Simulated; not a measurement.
# MP2/def2-TZVPP run of CH3Cl (chloromethane)

What is the electronic atomisation energy of CH3Cl (chloromethane) at MP2/def2-TZVPP? 

The calculation is run with an electronic-structure code.

## (1) The molecule

CH3Cl has 5 atoms, charge 0, and is taken as a singlet. SMILES: `CCl`. The coordinates come from a PBE0-D4/def2-TZVP relaxation.

Bond lengths: C1–Cl2 1.773 Å, C1–H3 1.087 Å, C1–H4 1.088 Å, C1–H5 1.088 Å. Angles: Cl2–C1–H3 108.7°, Cl2–C1–H4 108.7°, Cl2–C1–H5 108.6°, H3–C1–H4 110.3°, H3–C1–H5 110.3°, H4–C1–H5 110.3°.

## (2) A single-point energy at MP2/def2-TZVPP

File molecule.yaml:

```yaml
crystal:
  periodic: [false, false, false]
  atoms:
    - symbol: C
      position_ang: [-0.120900, 0.010000, 0.051300]
    - symbol: Cl
      position_ang: [1.469400, -0.290800, -0.672500]
    - symbol: H
      position_ang: [-0.284800, -0.715400, 0.844700]
    - symbol: H
      position_ang: [-0.880000, -0.097100, -0.720100]
    - symbol: H
      position_ang: [-0.133800, 1.019700, 0.455100]
basis:
  gaussian:
    orbitals: def2-TZVPP
correlation:
  method: mp2
  frozen_orbitals: {C: 1, Cl: 5, H: 0}
accuracy: high
```

The run is started by

```sh
$ dft run molecule.yaml --threads 1 --pin off --max-ram 3480MiB --events-out events.jsonl --progress --plain --runs-dir runs
```

Log:

```text
Warning: RAYON_NUM_THREADS=1 ignored (pool sized by the plan → 1); use --threads N
Functional definition: HF
  name "HF"
  exchange = exact_x
  correlation = 0
1908 factors; integrals over basis functions are off by at most 4.0e-9 eV
mean field evaluation 1: about -13581.6767 eV, gradient 1.5e1 eV
mean field evaluation 2: about -13581.6799 eV, gradient 1.5e1 eV
mean field evaluation 4: about -13582.3108 eV, gradient 1.4e0 eV
mean field evaluation 8: about -13582.3173 eV, gradient 4.2e-5 eV
mean field -13582.31727388 eV, -499.1409533899 hartree, gradient 1.7e-8 eV, S^2 0.000000; 0 other end points of the search recorded, 0 dependent functions left out
6 core orbitals not correlated: weight in the atoms' cores, before any rotation towards them, 1.000 or more for the frozen orbitals, at most 0.000 for the correlated occupied ones
reference -13582.31727388 eV, -499.1409533899 hartree; 7, 7 occupied and 102, 102 virtual orbitals, 1908 factors
second order -10.15151383 eV of doubles, -0.00000000 eV of singles
Total energy: -13592.46878771 eV, -499.5140146422 hartree
```

Wall time 2.7 s (1 thread of Arm Neoverse V2, shared host); peak memory 0.27 GiB.

## (3) The C atom

File run.yaml:

```yaml
basis:
  gaussian: {orbitals: def2-TZVPP}
crystal:
  periodic: [false, false, false]
  atoms:
    - {symbol: C, position_ang: [0.000000, 0.000000, 0.000000]}
magnetization: {spin_polarized: true, initial_magnetization: 2}
correlation: {method: mp2, frozen_orbitals: {C: 1}}
accuracy: high
```

Run the same way, it converges to -37.75859 Eh (log not shown).

## (4) The Cl atom

File run.yaml:

```yaml
crystal:
  periodic: [false, false, false]
  atoms:
    - {symbol: Cl, position_ang: [0.000000, 0.000000, 0.000000]}
basis:
  gaussian: {orbitals: def2-TZVPP}
total_charge: 0
magnetization: {spin_polarized: true, initial_magnetization: 1}
correlation: {method: mp2, frozen_orbitals: {Cl: 5}}
accuracy: high
```

Run the same way, it converges to -459.63530 Eh (log not shown).

## (5) The H atom: a single-point energy at UHF/def2-TZVPP

File run.yaml:

```yaml
basis:
  gaussian:
    orbitals: def2-TZVPP
crystal:
  periodic: [false, false, false]
  atoms:
    - {symbol: H, position_ang: [0.000000, 0.000000, 0.000000]}
magnetization:
  spin_polarized: true
  initial_magnetization: 1
hamiltonian:
  xc: hf
accuracy: high
```

Run the same way, it converges to -0.49981 Eh (log not shown).

## (6) What came out

At MP2/def2-TZVPP, 6 core orbitals frozen:

```
                                             quantity          value
                               molecule: total energy  -499.51401 Eh
molecule: correlation energy (6 core orbitals frozen)     -373.1 mEh
                                 C atom: total energy   -37.75859 Eh
   C atom: correlation energy (1 core orbital frozen)      -66.1 mEh
                                         C atom: ⟨S²⟩          2.010
                                Cl atom: total energy  -459.63530 Eh
 Cl atom: correlation energy (5 core orbitals frozen)     -158.5 mEh
                                        Cl atom: ⟨S²⟩          0.760
                                 H atom: total energy    -0.49981 Eh
                                         H atom: ⟨S²⟩          0.750
                        electronic atomisation energy      16.890 eV
```

In words: Taking the molecule apart into free atoms costs 16.89 eV (389 kcal/mol), before zero-point energy and without spin-orbit coupling.
